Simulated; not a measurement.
# Na2Ca2Se3: one candidate of a structure search, part 2 of 3

The task: take a trial cell of Na2Ca2Se3 to zero force and stress.

DFT PBE, scalar-relativistic, plane waves, PAW. Earlier steps stand in the parts before.

**3. Coarse relaxation**

The input, input.yaml:

```yaml
crystal:
  lattice:
    - [3.42453692, 1.97715731, 4.479502]
    - [-3.42453692, 1.97715731, 4.479502]
    - [0.0, -3.95431463, 4.479502]
  atoms:
    - { symbol: Na, position: [0.72479778, 0.72479778, 0.72479778] }
    - { symbol: Na, position: [0.27520222, 0.27520222, 0.27520222] }
    - { symbol: Ca, position: [0.5, 0.5, 0.5] }
    - { symbol: Ca, position: [0.0, 0.0, 0.0] }
    - { symbol: Se, position: [0.0, 0.0, 0.5] }
    - { symbol: Se, position: [0.5, 0.0, 0.0] }
    - { symbol: Se, position: [0.0, 0.5, 0.0] }
basis:
  ecutwfc: 420
kpoints:
  mp_grid: { grid: [3, 3, 3] }
hamiltonian:
  xc: pbe
scf:
  occupations: { method: gaussian, width: 0.1 }
  lower_state_search: "off"
output:
  forces: true
  stress: true
  eigenvalues: true
relax:
  adjacent_minimum: "off"
  f_tol: 0.04
  max_steps: 70
  cell: { stress_tol: 0.4 }
```

Command:

```
$ dft run input.yaml --threads 1 --pin off --max-ram 2560MiB --backend cpu --events-out ev --progress --plain --runs-dir out
```

The log of the run:

```text
Warning: RAYON_NUM_THREADS=1 ignored (pool sized by the plan → 1); use --threads N
Engine: dft, x86_64-unknown-linux-gnu
Pseudopotentials: kind: paw
Pseudopotential: Na, paw, valence charge 9, recommended cutoff 420 eV (normal), Na.paw
Pseudopotential: Ca, paw, valence charge 10, recommended cutoff 420 eV (normal), Ca.paw
Pseudopotential: Se, paw, valence charge 16, recommended cutoff 420 eV (normal), Se.paw
Functional definition: PBE
  parameter kappa = 0.804
  parameter beta = 0.06672455060314922
  exchange = pbe_x(kappa = kappa, mu = beta*pi^2/3)
  correlation = pbe_c(beta = beta)
Crystal: 7 atoms, lattice volume = 181.980 Å³
Basis set: ecut = 420 eV, 3513 PW (Γ), exchange–correlation on 80×80×80 points (8 copies of the dense FFT grid, shifted against one another)
Bands: 52, of which v1, the nominal top of the filled ones, is band 43 counted from 1 (42 counted from 0)
Symmetry: 12 space group operations
Space group: R-3m (ITA 166), of the structure as read, at distance tolerance 5.7e-5 Å
k-points: 6 of 27
Non-local potential: Na, projectors of the file, l = 0: 3, l = 1: 2, l = 2: 1
Non-local potential: Ca, projectors of the file, l = 0: 3, l = 1: 2, l = 2: 2
Non-local potential: Se, projectors of the file, l = 0: 2, l = 1: 2, l = 2: 3, l = 3: 1
PAW form: soft (Blöchl's): semilocal exchange-correlation on the pseudo side does not see the compensation charge
PAW one-centre angular grid: Na, 110 points (default); XC on 64 Gauss nodes
PAW one-centre angular grid: Ca, 110 points (default); XC on 64 Gauss nodes
PAW one-centre angular grid: Se, 590 points (default); XC on 64 Gauss nodes
Initial density: superposition of atomic densities (neutral atoms: chi_scale 0, normalization atom), corrected by the library's trained network
Initial wavefunctions: pseudopotential atomic-orbital guess
Functional: x = pbe(κ = 0.804, μ = 0.2195149727645171), c = pbe(β = 0.06672455060314922)
SCF iter   1: F=—  HF=-23018.240417 eV  |F-HF|=—  |Δ(HF+E_count)|=         —  Δρ=2.25e-3  dr2=1.84e-2  ethr=1.77e-3  ⟨swp⟩=10.0  Hψ=1484  notcnv=0
preconditioner: auto → LDOS  [metal: Δε(μ)=0.027 eV  Ē_g=6.980 eV  σ=0.100 eV  W_gap=0.15  n_scr=50 (ndim 8)  ℏωp=13.5 eV  f_vac=0.050  D(μ)=5.36/eV (n_scr^D=32)  β→1.0]
SCF iter   2: F=—  HF=-23018.239147 eV  |F-HF|=—  |Δ(HF+E_count)|=   1.27e-3  Δρ=8.87e-4  dr2=1.59e-3  ethr=2.14e-5  ⟨swp⟩=2.8  Hψ=609  notcnv=0  defer=9
SCF iter   3: F=—  HF=-23018.239151 eV  |F-HF|=—  |Δ(HF+E_count)|=   3.93e-6  Δρ=3.76e-4  dr2=2.23e-4  ethr=1.85e-6  ⟨swp⟩=2.0  Hψ=554  notcnv=0  defer=9
SCF iter   4: F=—  HF=-23018.239047 eV  |F-HF|=—  |Δ(HF+E_count)|=   1.04e-4  Δρ=1.09e-4  dr2=2.13e-5  ethr=2.59e-7  ⟨swp⟩=2.0  Hψ=553  notcnv=0  defer=9
SCF iter   5: F=—  HF=-23018.239071 eV  |F-HF|=—  |Δ(HF+E_count)|=   2.37e-5  Δρ=3.11e-5  dr2=2.57e-6  ethr=2.48e-8  ⟨swp⟩=2.0  Hψ=444  notcnv=0  defer=9
SCF iter   6: F=—  HF=-23018.239070 eV  |F-HF|=—  |Δ(HF+E_count)|=   6.22e-7  Δρ=1.20e-5  dr2=2.94e-7  ethr=2.99e-9  ⟨swp⟩=2.0  Hψ=541  notcnv=0  defer=9
SCF iter   7: F=-23018.239070 eV  HF=-23018.239070 eV  |F-HF|=1.64e-9  |Δ(HF+E_count)|=   2.37e-8  Δρ=3.31e-6  dr2=1.21e-8  ethr=1.16e-10  ⟨swp⟩=9.8  Hψ=1347  notcnv=0
SCF 1 converged in 7 iterations: F = -23018.239070 eV  dr2 = 1.21e-8
relax step   1: F+E_penalty+E_count = -23018.23907006 eV  Δ(F+E_penalty+E_count) = +0.000e0 eV  max|allowed force component| = 1.470e0 eV/Å  Δτ_max = 0.0000 Å  P = +6.966 GPa  Ω = 181.980 Å³  (7 SCF iters, dr2 threshold 1.00e-7 eV, accepted)
Crystal: 7 atoms, lattice volume = 205.444 Å³
Basis set: ecut = 420 eV, 3993 PW (Γ), exchange–correlation on 80×80×80 points (8 copies of the dense FFT grid, shifted against one another)
Initial density: handed on by an earlier stage of this run
Initial wavefunctions: those handed on with the density
iter 1 solved again at ethr=3.51e-4 eV; its pass at ethr=3.10e-3 eV (dr2=3.02e-1 eV) is discarded
SCF iter   1: F=—  HF=-23018.948568 eV  |F-HF|=—  |Δ(HF+E_count)|=         —  Δρ=7.43e-3  dr2=3.00e-1  ethr=3.51e-4  ⟨swp⟩=1.8  Hψ=1638  notcnv=0
preconditioner: auto → LDOS  [insulator: Δε(μ)=0.100 eV  Ē_g=6.747 eV  σ=0.100 eV  W_gap=0.50  n_scr=50 (ndim 8)  ℏωp=12.7 eV  f_vac=0.108  D(μ)=5.48/eV (n_scr^D=32)  ε∞_Penn≈4.5  β→1.0]
SCF iter   2: F=—  HF=-23018.883744 eV  |F-HF|=—  |Δ(HF+E_count)|=   6.48e-2  Δρ=3.30e-3  dr2=2.61e-2  ethr=3.49e-4  ⟨swp⟩=3.5  Hψ=562  notcnv=0
SCF iter   3: F=—  HF=-23018.881528 eV  |F-HF|=—  |Δ(HF+E_count)|=   2.22e-3  Δρ=1.06e-3  dr2=4.31e-3  ethr=3.03e-5  ⟨swp⟩=2.0  Hψ=629  notcnv=0  defer=3
SCF iter   4: F=—  HF=-23018.880904 eV  |F-HF|=—  |Δ(HF+E_count)|=   6.24e-4  Δρ=4.10e-4  dr2=6.74e-4  ethr=5.01e-6  ⟨swp⟩=2.2  Hψ=556  notcnv=0  defer=3
SCF iter   5: F=—  HF=-23018.881064 eV  |F-HF|=—  |Δ(HF+E_count)|=   1.60e-4  Δρ=2.45e-4  dr2=1.62e-4  ethr=7.84e-7  ⟨swp⟩=2.0  Hψ=563  notcnv=0  defer=3
SCF iter   6: F=—  HF=-23018.881145 eV  |F-HF|=—  |Δ(HF+E_count)|=   8.10e-5  Δρ=8.38e-5  dr2=2.11e-5  ethr=1.88e-7  ⟨swp⟩=2.0  Hψ=564  notcnv=0  defer=3
SCF iter   7: F=—  HF=-23018.881155 eV  |F-HF|=—  |Δ(HF+E_count)|=   1.00e-5  Δρ=3.48e-5  dr2=2.69e-6  ethr=2.45e-8  ⟨swp⟩=2.0  Hψ=566  notcnv=0  defer=3
SCF iter   8: F=-23018.881156 eV  HF=-23018.881156 eV  |F-HF|=2.77e-7  |Δ(HF+E_count)|=   1.63e-6  Δρ=1.04e-5  dr2=3.82e-7  ethr=8.14e-10  ⟨swp⟩=8.3  Hψ=1476  notcnv=0
SCF 2 converged in 8 iterations: F = -23018.881156 eV  dr2 = 3.82e-7
relax step   2: F+E_penalty+E_count = -23018.88115648 eV  Δ(F+E_penalty+E_count) = -6.421e-1 eV  max|allowed force component| = 3.264e-1 eV/Å  Δτ_max = 0.0306 Å  P = +1.532 GPa  Ω = 205.444 Å³  energy of the carried Pulay correction = -1.070e-3 eV  (8 SCF iters, dr2 threshold 7.00e-7 eV, accepted)
Crystal: 7 atoms, lattice volume = 213.342 Å³
Basis set: ecut = 420 eV, 4149 PW (Γ), exchange–correlation on 80×80×80 points (8 copies of the dense FFT grid, shifted against one another)
iter 1 solved again at ethr=4.85e-5 eV; its pass at ethr=3.10e-3 eV (dr2=4.17e-2 eV) is discarded
SCF iter   1: F=—  HF=-23018.937100 eV  |F-HF|=—  |Δ(HF+E_count)|=         —  Δρ=2.58e-3  dr2=4.15e-2  ethr=4.85e-5  ⟨swp⟩=1.2  Hψ=1685  notcnv=0
preconditioner: auto → LDOS  [metal: Δε(μ)=0.044 eV  Ē_g=6.462 eV  σ=0.100 eV  W_gap=0.24  n_scr=50 (ndim 8)  ℏωp=12.5 eV  f_vac=0.100  D(μ)=7.40/eV (n_scr^D=56)  β→1.0]
SCF iter   2: F=—  HF=-23018.929300 eV  |F-HF|=—  |Δ(HF+E_count)|=   7.80e-3  Δρ=9.11e-4  dr2=1.22e-3  ethr=4.83e-5  ⟨swp⟩=2.0  Hψ=419  notcnv=0
SCF iter   3: F=—  HF=-23018.929613 eV  |F-HF|=—  |Δ(HF+E_count)|=   3.14e-4  Δρ=3.57e-4  dr2=3.40e-4  ethr=1.42e-6  ⟨swp⟩=2.0  Hψ=570  notcnv=0
SCF iter   4: F=—  HF=-23018.929531 eV  |F-HF|=—  |Δ(HF+E_count)|=   8.27e-5  Δρ=1.69e-4  dr2=1.45e-4  ethr=3.96e-7  ⟨swp⟩=2.0  Hψ=549  notcnv=0
SCF iter   5: F=—  HF=-23018.929543 eV  |F-HF|=—  |Δ(HF+E_count)|=   1.20e-5  Δρ=7.34e-5  dr2=2.02e-5  ethr=1.68e-7  ⟨swp⟩=3.0  Hψ=608  notcnv=0
SCF iter   6: F=—  HF=-23018.929553 eV  |F-HF|=—  |Δ(HF+E_count)|=   1.00e-5  Δρ=2.64e-5  dr2=2.27e-6  ethr=2.35e-8  ⟨swp⟩=2.0  Hψ=559  notcnv=0
SCF iter   7: F=-23018.929554 eV  HF=-23018.929555 eV  |F-HF|=7.42e-8  |Δ(HF+E_count)|=   1.79e-6  Δρ=1.25e-5  dr2=4.79e-7  ethr=8.14e-10  ⟨swp⟩=8.2  Hψ=1495  notcnv=0
SCF 3 converged in 7 iterations: F = -23018.929554 eV  dr2 = 4.79e-7
relax step   3: F+E_penalty+E_count = -23018.92955443 eV  Δ(F+E_penalty+E_count) = -4.840e-2 eV  max|allowed force component| = 6.224e-2 eV/Å  Δτ_max = 0.0065 Å  P = +0.338 GPa  Ω = 213.342 Å³  energy of the carried Pulay correction = -1.401e-3 eV  (7 SCF iters, dr2 threshold 7.00e-7 eV, accepted)
Crystal: 7 atoms, lattice volume = 215.943 Å³
Basis set: ecut = 420 eV, 4221 PW (Γ), exchange–correlation on 80×80×80 points (8 copies of the dense FFT grid, shifted against one another)
iter 1 solved again at ethr=1.22e-5 eV; its pass at ethr=3.10e-3 eV (dr2=1.05e-2 eV) is discarded
SCF iter   1: F=—  HF=-23018.933920 eV  |F-HF|=—  |Δ(HF+E_count)|=         —  Δρ=1.16e-3  dr2=1.01e-2  ethr=1.22e-5  ⟨swp⟩=2.0  Hψ=1345  notcnv=0
preconditioner: auto → LDOS  [metal: Δε(μ)=0.035 eV  Ē_g=6.373 eV  σ=0.100 eV  W_gap=0.19  n_scr=50 (ndim 8)  ℏωp=12.4 eV  f_vac=0.097  D(μ)=7.84/eV (n_scr^D=56)  β→1.0]
SCF iter   2: F=—  HF=-23018.932471 eV  |F-HF|=—  |Δ(HF+E_count)|=   1.45e-3  Δρ=2.87e-4  dr2=1.73e-4  ethr=1.17e-5  ⟨swp⟩=2.0  Hψ=363  notcnv=0
SCF iter   3: F=—  HF=-23018.932546 eV  |F-HF|=—  |Δ(HF+E_count)|=   7.53e-5  Δρ=1.15e-4  dr2=7.90e-5  ethr=2.01e-7  ⟨swp⟩=2.0  Hψ=573  notcnv=0
SCF iter   4: F=—  HF=-23018.932549 eV  |F-HF|=—  |Δ(HF+E_count)|=   2.87e-6  Δρ=4.56e-5  dr2=8.05e-6  ethr=9.18e-8  ⟨swp⟩=2.0  Hψ=336  notcnv=0
SCF iter   5: F=—  HF=-23018.932551 eV  |F-HF|=—  |Δ(HF+E_count)|=   1.80e-6  Δρ=2.15e-5  dr2=1.28e-6  ethr=9.36e-9  ⟨swp⟩=2.2  Hψ=458  notcnv=0
SCF iter   6: F=-23018.932551 eV  HF=-23018.932551 eV  |F-HF|=8.26e-8  |Δ(HF+E_count)|=   6.08e-7  Δρ=7.59e-6  dr2=2.30e-7  ethr=2.82e-10  ⟨swp⟩=8.0  Hψ=1478  notcnv=0
SCF 4 converged in 6 iterations: F = -23018.932551 eV  dr2 = 2.30e-7
relax step   4: F+E_penalty+E_count = -23018.93255144 eV  Δ(F+E_penalty+E_count) = -2.997e-3 eV  max|allowed force component| = 7.262e-3 eV/Å  Δτ_max = 0.0011 Å  P = +0.017 GPa  Ω = 215.943 Å³  energy of the carried Pulay correction = -1.508e-3 eV  (6 SCF iters, dr2 threshold 2.42e-7 eV, accepted)
Basis set: ecut = 420 eV, 4221 PW (Γ), exchange–correlation on 90×90×90 points (8 copies of the dense FFT grid, shifted against one another)
Initial wavefunctions: pseudopotential atomic-orbital guess (no wavefunctions were taken with the density)
iter 1 solved again at ethr=1.33e-5 eV; its pass at ethr=3.10e-3 eV (dr2=1.14e-2 eV) is discarded
SCF iter   1: F=—  HF=-23018.889487 eV  |F-HF|=—  |Δ(HF+E_count)|=         —  Δρ=1.08e-3  dr2=1.05e-3  ethr=1.33e-5  ⟨swp⟩=2.0  Hψ=1853  notcnv=0
preconditioner: auto → LDOS  [metal: Δε(μ)=0.023 eV  Ē_g=6.316 eV  σ=0.100 eV  W_gap=0.13  n_scr=50 (ndim 8)  ℏωp=12.4 eV  f_vac=0.096  D(μ)=8.13/eV (n_scr^D=56)  β→1.0]
SCF iter   2: F=—  HF=-23018.934403 eV  |F-HF|=—  |Δ(HF+E_count)|=   4.49e-2  Δρ=2.55e-4  dr2=5.48e-4  ethr=1.22e-6  ⟨swp⟩=2.0  Hψ=367  notcnv=0
SCF iter   3: F=—  HF=-23018.934154 eV  |F-HF|=—  |Δ(HF+E_count)|=   2.49e-4  Δρ=1.58e-4  dr2=1.69e-4  ethr=6.37e-7  ⟨swp⟩=1.0  Hψ=312  notcnv=0
SCF iter   4: F=—  HF=-23018.934336 eV  |F-HF|=—  |Δ(HF+E_count)|=   1.81e-4  Δρ=7.37e-5  dr2=3.66e-5  ethr=1.97e-7  ⟨swp⟩=1.0  Hψ=312  notcnv=0
SCF iter   5: F=—  HF=-23018.934380 eV  |F-HF|=—  |Δ(HF+E_count)|=   4.42e-5  Δρ=3.18e-5  dr2=7.11e-6  ethr=4.25e-8  ⟨swp⟩=2.0  Hψ=416  notcnv=0
SCF iter   6: F=—  HF=-23018.934281 eV  |F-HF|=—  |Δ(HF+E_count)|=   9.93e-5  Δρ=7.16e-6  dr2=3.18e-7  ethr=8.26e-9  ⟨swp⟩=1.5  Hψ=318  notcnv=0
SCF iter   7: F=—  HF=-23018.934281 eV  |F-HF|=—  |Δ(HF+E_count)|=   4.58e-8  Δρ=2.21e-6  dr2=1.38e-8  ethr=3.70e-10  ⟨swp⟩=2.0  Hψ=366  notcnv=0
SCF iter   8: F=-23018.934281 eV  HF=-23018.934281 eV  |F-HF|=2.62e-9  |Δ(HF+E_count)|=   1.85e-8  Δρ=1.30e-6  dr2=4.27e-9  ethr=5.21e-12  ⟨swp⟩=4.7  Hψ=1176  notcnv=0
SCF 5 converged in 8 iterations: F = -23018.934281 eV  dr2 = 4.27e-9
relax step   5: F+E_penalty+E_count = -23018.93428090 eV  Δ(F+E_penalty+E_count) = -1.729e-3 eV  max|allowed force component| = 7.652e-3 eV/Å  Δτ_max = 0.0000 Å  P = +0.028 GPa  Ω = 215.943 Å³  stress off target by 5.57e-2 GPa  SCF on the basis re-selected at this cell (its energy is not comparable with the rows above)  (8 SCF iters)
basis re-selected at this cell: Δ(F+E_penalty+E_count) = -1.729e-3 eV, ΔP = +0.012 GPa vs the last step (what re-selecting the basis moved, of the pressure what is left beyond the Pulay correction that the steps carried, after the strain that the cell walked since its last selection, with what the two solves' SCF thresholds leave and, on support functions, any second-order correction that the steps lacked; it is no measure of the basis error at this ecutwfc). The dense FFT grid was sized anew with the basis: this SCF ran on 45×45×45 points, the steps before it on 40×40×40, so part of this shift can come from that change (see relax.cell in the input reference). This SCF's stress stands 5.57e-2 GPa from its target on what of the cell is left free (relax.cell.stress_tol is 4.00e-1 GPa) and its largest allowed force component is 7.65e-3 eV/Å (relax.f_tol is 4.00e-2 eV/Å): within both
SCF converged after 8 iterations
Free energy (F): -23018.934281 eV
Harris-Foulkes:  -23018.934281 eV  (|F-HF|=2.62e-9)
Internal energy: -23018.892861 eV  (E = F + TS)
E sigma→0 (E₀):  -23018.913571 eV
Entropy (-TS):   -0.041420 eV (-5.917 meV/atom)
Fermi energy:    5.147795 eV
--- Per-component energies (eV) ---
  E_band       = -2006.138672
  E_kinetic    = 1150.340018
  E_local      = -13145.372352  (includes V_loc(G=0)·N_el)
  E_nonlocal   = -1430.856031
  E_hartree    = 5852.990440
  E_xc         = -664.991764
  E_vxc        = -736.883651  (∫ρ·V_xc dr)
  E_paw        = -7975.456382  (= ΣΔE_a)
  E_vpaw       = 450.660421  (= ΣTr[D̂ρ^β])
  E_aug_tail   = -0.001813  (compensation charges beyond the density's cutoff)
  E_ewald      = -6805.544978
  E_smearing   = -0.041420  (= −TS)
  E_closure    = -0.000000  (closes the sum)
  Σ components = -23018.934281   (vs F -23018.934281, Δ=0.00e0)
--- Forces (eV/Å), atoms counted from 1 ---
  atom   1  Na     0.00000000    -0.00000000     0.00765163
  atom   2  Na     0.00000000     0.00000000    -0.00765163
  atom   3  Ca    -0.00000000     0.00000000    -0.00000000
  atom   4  Ca     0.00000000     0.00000000     0.00000000
  atom   5  Se    -0.00000000     0.00000000     0.00000000
  atom   6  Se     0.00000000     0.00000000    -0.00000000
  atom   7  Se     0.00000000    -0.00000000     0.00000000
  max |Σ_I F_I| component: 2.89e-18 eV/Å
--- Stress (GPa, compression-positive) ---
        0.055724      -0.000000      -0.000000
        0.000000       0.055724       0.000000
        0.000000       0.000000      -0.026324
  P = ⅓ Tr σ = 0.0284 GPa (0.284 kbar)
--- Band table (eV; the first three rows and the last of 6) ---
  k-point 0: bands = ["-46.9562", "-46.9560", "-41.4553", "-41.4552", "-41.4552", "-41.4539", "-41.4539", "-41.4537", "-41.4123", "-41.4122", "-41.4122", "-41.4118", "-41.4118", "-41.4109", "-41.3972", "-41.3965", "-41.3965", "-38.2604", "-36.1796", "-19.4321", "-19.1075", "-19.1075", "-18.9511", "-18.9281", "-18.8634", "-18.8634", "-18.8601", "-18.8601", "-17.2079", "-17.2079", "-17.0746", "-7.0550", "-6.3421", "-6.3421", "1.7427", "2.4662", "2.4662", "3.1075", "3.3336", "3.3336", "4.0717", "4.8707", "5.2354", "5.2354", "5.9255", "5.9255", "6.6592", "6.9755", "6.9755", "7.7619", "7.9383", "8.2799"]
  k-point 1: bands = ["-46.9562", "-46.9561", "-41.4553", "-41.4552", "-41.4552", "-41.4538", "-41.4538", "-41.4538", "-41.4123", "-41.4122", "-41.4122", "-41.4118", "-41.4116", "-41.4111", "-41.3970", "-41.3966", "-41.3965", "-38.2604", "-36.1797", "-19.4321", "-19.1080", "-19.1075", "-18.9504", "-18.9289", "-18.8626", "-18.8625", "-18.8609", "-18.8608", "-17.2085", "-17.2079", "-17.0753", "-6.9069", "-6.4841", "-6.3414", "2.0861", "2.2958", "2.8478", "2.8645", "3.1308", "3.1829", "3.8351", "3.9638", "5.1242", "5.1351", "6.0765", "6.3752", "6.7762", "7.0186", "7.3202", "7.6877", "8.2213", "8.4032"]
  k-point 2: bands = ["-46.9562", "-46.9561", "-41.4553", "-41.4552", "-41.4552", "-41.4538", "-41.4538", "-41.4538", "-41.4122", "-41.4122", "-41.4122", "-41.4118", "-41.4116", "-41.4111", "-41.3970", "-41.3966", "-41.3965", "-38.2604", "-36.1797", "-19.4321", "-19.1080", "-19.1077", "-18.9500", "-18.9294", "-18.8629", "-18.8620", "-18.8614", "-18.8602", "-17.2087", "-17.2082", "-17.0761", "-6.8678", "-6.4911", "-6.3369", "1.8257", "2.2361", "2.6115", "2.8338", "2.9215", "3.3854", "3.9420", "3.9797", "5.0186", "5.4689", "6.4091", "6.4617", "6.6709", "7.0447", "7.5082", "7.6667", "8.3940", "8.4246"]
  k-point 5: bands = ["-46.9561", "-46.9561", "-41.4553", "-41.4552", "-41.4552", "-41.4538", "-41.4538", "-41.4538", "-41.4122", "-41.4122", "-41.4122", "-41.4118", "-41.4116", "-41.4111", "-41.3970", "-41.3966", "-41.3965", "-38.2604", "-36.1797", "-19.4321", "-19.1080", "-19.1080", "-18.9509", "-18.9287", "-18.8626", "-18.8623", "-18.8609", "-18.8606", "-17.2087", "-17.2087", "-17.0768", "-6.8220", "-6.5025", "-6.3352", "1.7901", "2.0067", "2.2616", "2.6977", "3.2440", "3.2855", "4.0164", "4.0970", "5.0235", "5.4706", "6.5021", "6.5296", "6.9356", "7.0810", "7.3817", "7.6924", "8.2029", "8.7138"]
--- Relaxed structure (4 steps of the walk, 4 accepted, 1 SCFs on fresh bases) ---
  F+E_penalty+E_count = -23018.93428090 eV   max|allowed force component| = 7.652e-3 eV/Å   (the final SCF, on the basis selected at the relaxed cell)
  cell:  # Å, volume = 215.9427 Å³
    - [3.668908991128279, 2.1182455919371197, 4.630992247978219]
    - [-3.668908991128279, 2.1182455919371197, 4.630992247978219]
    - [-1.0791097001098704e-33, -4.236491189043332, 4.630992245613842]
  atoms:
    - { symbol: Na, position: [0.7221222537866021, 0.7221222537866021, 0.722122253786602] }
    - { symbol: Na, position: [0.27787774621339806, 0.27787774621339806, 0.277877746213398] }
    - { symbol: Ca, position: [0.5000000000000001, 0.5000000000000001, 0.5000000000000001] }
    - { symbol: Ca, position: [5.411019599541743e-29, 5.411079788806541e-29, -1.082208762143471e-28] }
    - { symbol: Se, position: [0.0, 0.0, 0.5] }
    - { symbol: Se, position: [0.5, 2.7755575615628914e-17, 0.0] }
    - { symbol: Se, position: [2.7755575615628914e-17, 0.5, 0.0] }
```

Wall time 44 s (1 thread of AMD EPYC (Zen 3), shared host); peak memory 0.49 GiB.

Relaxation path:

```csv
step,E - E(step 1) (eV/cell),largest force component (eV/Å),pressure (GPa),volume (Å³)
1,0.0000,1.4704,6.97,181.98
2,-0.6421,0.3264,1.53,205.44
3,-0.6905,0.0622,0.34,213.34
4,-0.6935,0.0073,0.02,215.94
5,-0.6952,0.0077,0.03,215.94
```

Step 1 is the start. Step 5 repeats the geometry before it on a plane-wave basis chosen anew for that cell, so its energy need not be comparable with the rows above.

Lengths and angles in the start's conventional setting:

|  | before | after | change |
| --- | --- | --- | --- |
| a (Å) | 6.849 | 7.338 | +7.1 % |
| b (Å) | 6.849 | 7.338 | +7.1 % |
| c (Å) | 13.439 | 13.893 | +3.4 % |
| volume (Å³/atom) | 26.00 | 30.85 | +18.7 % |
| shortest distance (Å) | 2.457 | 2.622 | +6.7 % |
| space group (0.01 Å) | R-3m | R-3m | same |

The run keeps the 12 symmetry operations of the start, so it could not have lowered the symmetry.

(Part 2 of 3 ends here.)
